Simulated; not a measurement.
# F₂H₃NOSn with the probe Na+: a probe moved round a molecule

How does the energy of F₂H₃NOSn (SMILES [NH2][Sn]([OH])([F])[F]) with the probe Na+ change over two coordinates at once? A grid of runs gives the map.

Program: an electronic-structure code. Level of theory: RKS PBE-D4/def2-SVP. These are calculated values, not measurements.

## Step 1: Where the work starts

SMILES `[NH2][Sn]([OH])([F])[F]`, 8 atoms, charge 0, spin multiplicity 1.

Atoms are counted from 1 here; the program's logs count them from 0.

Bond lengths: N1–Sn2 2.038 Å, N1–H6 1.031 Å, N1–H7 1.031 Å, Sn2–O3 1.983 Å, Sn2–F4 1.958 Å, Sn2–F5 1.949 Å, O3–H8 0.979 Å. Angles: Sn2–N1–H6 108.0°, Sn2–N1–H7 109.3°, H6–N1–H7 106.6°, N1–Sn2–O3 111.4°, N1–Sn2–F4 116.7°, N1–Sn2–F5 107.5°, O3–Sn2–F4 106.0°, O3–Sn2–F5 110.8°, F4–Sn2–F5 104.3°, Sn2–O3–H8 108.5°.

Geometry (Å):

```xyz
8
charge 0, multiplicity 1
N    -0.3211    1.6289    0.1756
Sn    0.2580   -0.3102   -0.0625
O    -0.7374   -1.5173    1.1551
F     0.0627   -1.0725   -1.8554
F     2.1726   -0.3973    0.2918
H     0.4369    2.2338   -0.1756
H    -1.1437    1.8135   -0.4180
H    -0.6358   -2.4360    0.8332
```

This geometry comes from a loose relaxation at PBE in a small basis, which is not shown.

## Step 2: Relaxing the molecule

File input.yaml:

```yaml
crystal:
  periodic: [false, false, false]
  atoms:
    - { symbol: "N", position_ang: [-0.32108, 1.628874, 0.175602] }
    - { symbol: Sn, position_ang: [0.257968, -0.310226, -0.062483] }
    - { symbol: O, position_ang: [-0.73736, -1.51731, 1.155133] }
    - { symbol: F, position_ang: [0.062735, -1.07252, -1.855429] }
    - { symbol: F, position_ang: [2.172604, -0.397274, 0.291834] }
    - { symbol: H, position_ang: [0.436883, 2.233799, -0.175617] }
    - { symbol: H, position_ang: [-1.143677, 1.813454, -0.417953] }
    - { symbol: H, position_ang: [-0.635772, -2.435997, 0.833213] }
basis:
  gaussian: { orbitals: def2-SVP }
hamiltonian:
  xc: pbe
  dispersion: d4
output:
  forces: true
relax:
  f_tol: 0.003
  max_steps: 120
```

Launch:

```sh
> dft run input.yaml --threads 1 --pin off --max-ram 2560MiB --backend cpu --events-out ev --progress --plain --runs-dir out
```

What it wrote (excerpt; [...] marks lines left out):

```text
Warning: RAYON_NUM_THREADS=1 ignored (pool sized by the plan → 1); use --threads N
[...]
Functional definition: PBE
[...]
1076 factors; their error is unknown
[...]
mean field -14836.61355611 eV, -545.2354915691 hartree, gradient 3.6e-5 eV, S^2 0.000000; 0 other end points of the search recorded, 0 dependent functions left out
[...]
reference -14836.61359749 eV, -545.2354930897 hartree; 29, 29 occupied and 68, 68 virtual orbitals, 1076 factors
relax step   1: F+E_penalty+E_count = -14836.76358318 eV  Δ(F+E_penalty+E_count) = +0.000e0 eV  max|allowed force component| = 3.220e-3 eV/Å  Δτ_max = 0.0000 Å  (28 SCF iters, accepted)
[...]
relax step   4: F+E_penalty+E_count = -14836.76365749 eV  Δ(F+E_penalty+E_count) = -2.113e-5 eV  max|allowed force component| = 9.443e-3 eV/Å  Δτ_max = 0.0138 Å  (29 SCF iters, accepted)
[...]
relax step   7: F+E_penalty+E_count = -14836.76371323 eV  Δ(F+E_penalty+E_count) = -1.887e-5 eV  max|allowed force component| = 1.211e-2 eV/Å  Δτ_max = 0.0097 Å  (30 SCF iters, accepted)
[...]
relax step  10: F+E_penalty+E_count = -14836.76373332 eV  Δ(F+E_penalty+E_count) = -2.721e-6 eV  max|allowed force component| = 6.463e-3 eV/Å  Δτ_max = 0.0060 Å  (30 SCF iters, accepted)
[...]
relax step  11: F+E_penalty+E_count = -14836.76373482 eV  Δ(F+E_penalty+E_count) = -1.501e-6 eV  max|allowed force component| = 5.375e-3 eV/Å  Δτ_max = 0.0049 Å  (24 SCF iters, accepted)
[...]
relax step  12: F+E_penalty+E_count = -14836.76373588 eV  Δ(F+E_penalty+E_count) = -1.061e-6 eV  max|allowed force component| = 6.197e-4 eV/Å  Δτ_max = 0.0011 Å  (22 SCF iters, accepted)
1076 factors; their error is unknown
[...]
mean field -14836.61372652 eV, -545.2354978318 hartree, gradient 2.7e-5 eV, S^2 0.000000; 1 other end points of the search recorded, 0 dependent functions left out
[...]
reference -14836.61376791 eV, -545.2354993525 hartree; 29, 29 occupied and 68, 68 virtual orbitals, 1076 factors
Total energy: -14836.76377726 eV, -545.2410120946 hartree
Atom 0 at    -0.350883     1.625142     0.165597 Å, force    -0.000025    -0.000620     0.000569 eV/Å
Atom 1 at     0.240361    -0.311773    -0.065776 Å, force    -0.000365     0.000369     0.000145 eV/Å
Atom 2 at    -0.729176    -1.527877     1.162981 Å, force     0.000271    -0.000290    -0.000184 eV/Å
Atom 3 at     0.018094    -1.059292    -1.861383 Å, force     0.000136    -0.000005    -0.000133 eV/Å
Atom 4 at     2.158070    -0.395475     0.278414 Å, force    -0.000046    -0.000052    -0.000061 eV/Å
Atom 5 at     0.447052     2.229473    -0.083723 Å, force     0.000133     0.000107    -0.000220 eV/Å
Atom 6 at    -1.098288     1.831845    -0.514116 Å, force     0.000015     0.000034    -0.000285 eV/Å
Atom 7 at    -0.592928    -2.449243     0.862307 Å, force    -0.000118     0.000456     0.000170 eV/Å
Dipole moment:    -0.248490     0.257829    -0.127371 e Å
```

Run time: 38 s. Hardware: 1 thread of Arm Neoverse V2, shared host; peak memory 0.15 GiB.

Along the way:

```csv
step,energy from step 1 (eV),largest force component (eV/Å)
1,0.0000,0.0032
2,0.0000,0.0018
3,-0.0001,0.0052
4,-0.0001,0.0094
5,-0.0001,0.0216
6,-0.0001,0.0174
7,-0.0001,0.0121
8,-0.0001,0.0080
9,-0.0001,0.0072
10,-0.0001,0.0065
11,-0.0002,0.0054
12,-0.0002,0.0006
```

Close pairs (by a distance rule), those that changed most:

```csv
bond,before (Å),after (Å),change (Å)
Sn2–F5,1.949,1.950,+0.001
N1–Sn2,2.038,2.038,+0.001
Sn2–O3,1.983,1.982,-0.000
Sn2–F4,1.958,1.958,-0.000
N1–H7,1.031,1.031,+0.000
N1–H6,1.031,1.032,+0.000
O3–H8,0.979,0.979,-0.000
```

## Step 3: Plan of the scan


First coordinate, x of the probe's Na atom: 11 values from −5.25 Å. Second coordinate, z of the probe's Na atom: 11 values from −5.25 Å.

Nothing else is relaxed (molecule and probe rigid). Energies count from molecule and probe far apart, each relaxed in its own basis (no counterpoise correction). Points are written as (first, second).

The probe Na+ moves over a plane: the plane through the molecule's long axis and the normal of its main plane. The molecule is turned into the frame of its main axes, as the inputs below show.

Of the runs on the grid, 3 are shown in the steps below; the others differ only in the two coordinates.

## Step 4: Point (−5.25 Å, 4.20 Å)

File input.yaml:

```yaml
crystal:
  periodic: [false, false, false]
  atoms:
    - { symbol: "N", position_ang: [1.968659, -0.249056, 0.578702] }
    - { symbol: Sn, position_ang: [0.02178, -0.016589, 0.021597] }
    - { symbol: O, position_ang: [-0.766064, -1.717116, -0.623587] }
    - { symbol: F, position_ang: [-1.185338, 0.651974, 1.410223] }
    - { symbol: F, position_ang: [-0.039036, 1.330787, -1.386934] }
    - { symbol: H, position_ang: [2.447923, 0.65232, 0.430699] }
    - { symbol: H, position_ang: [2.008031, -0.438729, 1.591531] }
    - { symbol: H, position_ang: [-1.73933, -1.618592, -0.654099] }
    - { symbol: Na, position_ang: [-5.25, 0.0, 4.2] }
total_charge: 1
basis:
  gaussian: { orbitals: def2-SVP }
hamiltonian:
  xc: pbe
  dispersion: d4
output:
  forces: true
```

Launch:

```sh
> dft run input.yaml --threads 1 --pin off --max-ram 2560MiB --backend cpu --events-out ev --progress --plain --runs-dir out
```

What it wrote (excerpt; [...] marks lines left out):

```text
Warning: RAYON_NUM_THREADS=1 ignored (pool sized by the plan → 1); use --threads N
[...]
Functional definition: PBE
[...]
1251 factors; their error is unknown
[...]
mean field -19242.39620472 eV, -707.1450175588 hartree, gradient 5.6e-5 eV, S^2 0.000000; 0 other end points of the search recorded, 0 dependent functions left out
[...]
reference -19242.39630236 eV, -707.1450211470 hartree; 34, 34 occupied and 78, 78 virtual orbitals, 1251 factors
Total energy: -19242.55650443 eV, -707.1509084647 hartree
Atom 0 at     1.968659    -0.249056     0.578702 Å, force    -0.139047     0.003280     0.050058 eV/Å
Atom 1 at     0.021780    -0.016589     0.021597 Å, force     0.502909    -0.012945    -0.400670 eV/Å
Atom 2 at    -0.766064    -1.717116    -0.623587 Å, force    -0.110372     0.024481     0.138933 eV/Å
Atom 3 at    -1.185338     0.651974     1.410223 Å, force    -0.344660     0.023695     0.273840 eV/Å
Atom 4 at    -0.039036     1.330787    -1.386934 Å, force    -0.084701    -0.043256     0.102295 eV/Å
Atom 5 at     2.447923     0.652320     0.430699 Å, force     0.026517     0.017378    -0.026849 eV/Å
Atom 6 at     2.008031    -0.438729     1.591531 Å, force     0.046232    -0.020841     0.007055 eV/Å
Atom 7 at    -1.739330    -1.618592    -0.654099 Å, force     0.026531    -0.024546    -0.097630 eV/Å
Atom 8 at    -5.250000     0.000000     4.200000 Å, force     0.076591     0.032754    -0.047033 eV/Å
Dipole moment:    -4.308171    -0.092469     3.921937 e Å
```

It took 3.9 s on 1 thread of Arm Neoverse V2, shared host; peak memory 0.15 GiB.

Energy on the map's scale: −2.8 kcal/mol.

## Step 5: Grid point (−4.20 Å, −5.25 Å)

Edit input.yaml of step 4 so:

```diff
@@ -11,3 +11,3 @@
     - { symbol: H, position_ang: [-1.73933, -1.618592, -0.654099] }
-    - { symbol: Na, position_ang: [-5.25, 0.0, 4.2] }
+    - { symbol: Na, position_ang: [-4.2, 0.0, -5.25] }
 total_charge: 1
```

Launch:

```sh
> dft run input.yaml --threads 1 --pin off --max-ram 2560MiB --backend cpu --events-out ev --progress --plain --runs-dir out
```

What it wrote (excerpt; [...] marks lines left out):

```text
Warning: RAYON_NUM_THREADS=1 ignored (pool sized by the plan → 1); use --threads N
[...]
Functional definition: PBE
[...]
1251 factors; their error is unknown
[...]
mean field -19242.34494512 eV, -707.1431338035 hartree, gradient 4.6e-5 eV, S^2 0.000000; 0 other end points of the search recorded, 0 dependent functions left out
[...]
reference -19242.34504753 eV, -707.1431375669 hartree; 34, 34 occupied and 78, 78 virtual orbitals, 1251 factors
Total energy: -19242.50431945 eV, -707.1489907020 hartree
Atom 0 at     1.968659    -0.249056     0.578702 Å, force    -0.094766    -0.000175    -0.088094 eV/Å
Atom 1 at     0.021780    -0.016589     0.021597 Å, force     0.373828     0.041587     0.474326 eV/Å
Atom 2 at    -0.766064    -1.717116    -0.623587 Å, force    -0.159118     0.009285    -0.236656 eV/Å
Atom 3 at    -1.185338     0.651974     1.410223 Å, force    -0.061767    -0.024117    -0.121427 eV/Å
Atom 4 at    -0.039036     1.330787    -1.386934 Å, force    -0.148423     0.006132    -0.195147 eV/Å
Atom 5 at     2.447923     0.652320     0.430699 Å, force     0.016852     0.013290    -0.001739 eV/Å
Atom 6 at     2.008031    -0.438729     1.591531 Å, force    -0.005421    -0.020085     0.020008 eV/Å
Atom 7 at    -1.739330    -1.618592    -0.654099 Å, force     0.037556    -0.047725     0.141283 eV/Å
Atom 8 at    -4.200000     0.000000    -5.250000 Å, force     0.041260     0.021807     0.007446 eV/Å
Dipole moment:    -3.409688    -0.079399    -4.277123 e Å
```

Run time: 3.9 s. Hardware: 1 thread of Arm Neoverse V2, shared host; peak memory 0.15 GiB.

That is −1.6 kcal/mol from the zero.

## Step 6: Point (−2.10 Å, 3.15 Å)

Edit input.yaml of step 5 so:

```diff
@@ -11,3 +11,3 @@
     - { symbol: H, position_ang: [-1.73933, -1.618592, -0.654099] }
-    - { symbol: Na, position_ang: [-4.2, 0.0, -5.25] }
+    - { symbol: Na, position_ang: [-2.1, 0.0, 3.15] }
 total_charge: 1
```

Launch:

```sh
> dft run input.yaml --threads 1 --pin off --max-ram 2560MiB --backend cpu --events-out ev --progress --plain --runs-dir out
```

What it wrote (excerpt; [...] marks lines left out):

```text
Warning: RAYON_NUM_THREADS=1 ignored (pool sized by the plan → 1); use --threads N
[...]
Functional definition: PBE
[...]
1251 factors; their error is unknown
[...]
mean field -19243.32241321 eV, -707.1790550930 hartree, gradient 5.3e-5 eV, S^2 0.000000; 0 other end points of the search recorded, 0 dependent functions left out
[...]
reference -19243.32247882 eV, -707.1790575043 hartree; 34, 34 occupied and 78, 78 virtual orbitals, 1251 factors
Total energy: -19243.49472429 eV, -707.1853874083 hartree
Atom 0 at     1.968659    -0.249056     0.578702 Å, force    -0.367190     0.026102     0.177221 eV/Å
Atom 1 at     0.021780    -0.016589     0.021597 Å, force     1.607367    -0.379700    -2.101008 eV/Å
Atom 2 at    -0.766064    -1.717116    -0.623587 Å, force    -0.104182     0.227406     0.480379 eV/Å
Atom 3 at    -1.185338     0.651974     1.410223 Å, force    -0.911707     0.290031     1.105929 eV/Å
Atom 4 at    -0.039036     1.330787    -1.386934 Å, force    -0.150248    -0.135843     0.343659 eV/Å
Atom 5 at     2.447923     0.652320     0.430699 Å, force     0.080012     0.079186    -0.044742 eV/Å
Atom 6 at     2.008031    -0.438729     1.591531 Å, force     0.169447    -0.076650     0.038333 eV/Å
Atom 7 at    -1.739330    -1.618592    -0.654099 Å, force    -0.104950    -0.103775    -0.231681 eV/Å
Atom 8 at    -2.100000     0.000000     3.150000 Å, force    -0.218547     0.073241     0.231908 eV/Å
Dipole moment:    -1.272703    -0.148052     2.638005 e Å
```

Run time: 4.7 s. Hardware: 1 thread of Arm Neoverse V2, shared host; peak memory 0.15 GiB.

On the map this point reads −24.4 kcal/mol.

## Step 7: The map

95 points were computed, and 26 have no value (skipped by design, atoms too close, or no result). Energies in kcal/mol, from molecule and probe far apart, each relaxed in its own basis (no counterpoise correction):

```
z of the probe's Na atom (Å) ↓, x of the probe's Na atom (Å) →  −5.25  −4.20  −3.15  −2.10  −1.05   0.00   1.05   2.10   3.15  4.20  5.25
                                                          5.25   −1.8   −2.8   −4.3   −5.4   −4.8   −2.0    1.3    3.5    4.3   4.2   3.6
                                                          4.20   −2.8   −5.6  −10.3  −14.8  −14.6   −8.9   −1.6    3.4    4.8   4.7   4.1
                                                          3.15   −4.0   −9.7  −19.6  −24.4  −13.6  −10.6    4.9   17.7    8.6   3.5   3.5
                                                          2.10   −4.6  −12.7  −23.6      –      –      –      –      –      –   2.1   0.9
                                                          1.05   −3.7  −11.3  −17.1      –      –      –      –      –      –   0.9  −2.7
                                                          0.00   −1.7   −6.1   −6.2      –      –      –      –      –      –  −4.2  −5.1
                                                         −1.05   −0.2   −2.0   −1.1      –      –      –      –      –    1.3  −9.7  −5.0
                                                         −2.10    0.0   −1.4   −6.1   −8.4      –      –      –  −13.4  −13.0  −8.2  −3.3
                                                         −3.15   −0.3   −1.7   −6.8  −16.1  −22.6  −23.1  −19.8  −15.3   −9.1  −4.6  −2.0
                                                         −4.20   −0.7   −1.7   −4.6  −10.0  −15.6  −17.3  −14.2   −9.1   −5.1  −2.8  −1.4
                                                         −5.25   −0.9   −1.6   −3.0   −5.1   −7.2   −8.0   −6.9   −5.0   −3.2  −2.0  −1.2
```

The largest force on an atom (eV/Å) at each point:

```
z of the probe's Na atom (Å) ↓, x of the probe's Na atom (Å) →  −5.25  −4.20  −3.15  −2.10  −1.05  0.00  1.05  2.10  3.15  4.20  5.25
                                                          5.25   0.51   0.64   0.81   0.97   1.05  1.01  0.92  0.85  0.77  0.66  0.56
                                                          4.20   0.64   0.89   1.27   1.64   1.81  1.69  1.47  1.32  1.14  0.91  0.71
                                                          3.15   0.80   1.24   1.92   2.67   3.10  3.04  2.54  2.32  1.76  1.29  0.92
                                                          2.10   0.94   1.55   2.59      –      –     –     –     –     –  1.77  1.15
                                                          1.05   1.01   1.69   2.99      –      –     –     –     –     –  2.06  1.32
                                                          0.00   0.99   1.61   2.96      –      –     –     –     –     –  2.03  1.32
                                                         −1.05   0.92   1.42   2.49      –      –     –     –     –  3.15  1.72  1.14
                                                         −2.10   0.83   1.21   2.03   3.33      –     –     –  3.18  2.10  1.28  0.90
                                                         −3.15   0.72   0.98   1.42   2.17   2.83  3.17  2.74  2.03  1.30  0.93  0.70
                                                         −4.20   0.60   0.78   1.02   1.33   1.63  1.76  1.60  1.25  0.93  0.71  0.56
                                                         −5.25   0.50   0.61   0.74   0.88   1.00  1.05  0.97  0.83  0.68  0.55  0.45
```

## Step 8: What came out

| quantity | value |
| --- | --- |
| lowest point | (−2.10 Å, 3.15 Å) [nearest 1 F at 2.07 Å], −24.4 kcal/mol |
| highest computed point (blank points may lie higher) | (2.10 Å, 3.15 Å), 42.2 kcal/mol above the lowest |
| largest force on an atom (eV/Å) | 0.45 at (5.25 Å, −5.25 Å) to 3.33 at (−2.10 Å, −2.10 Å); 2.67 at the lowest point |
| time for the whole task | 8.8 min on 1 thread, shared host |

**Reading.** The lowest computed point is at (−2.10 Å, 3.15 Å) [nearest 1 F at 2.07 Å], −24.4 kcal/mol from molecule and probe far apart, each relaxed in its own basis (no counterpoise correction). The grid is coarse, so the lowest point of the scanned range may lie between grid points; coordinates that were held can hide deeper minima. The highest computed point, (2.10 Å, 3.15 Å) [nearest 1 H at 1.62 Å], lies 42.2 kcal/mol above the lowest. Between some neighbouring points the energy changes steeply, from close contacts of the rigid frames or a change of state; the map doesn't tell which. No counterpoise correction was made, so wells between separate parts tend to come out somewhat too deep.
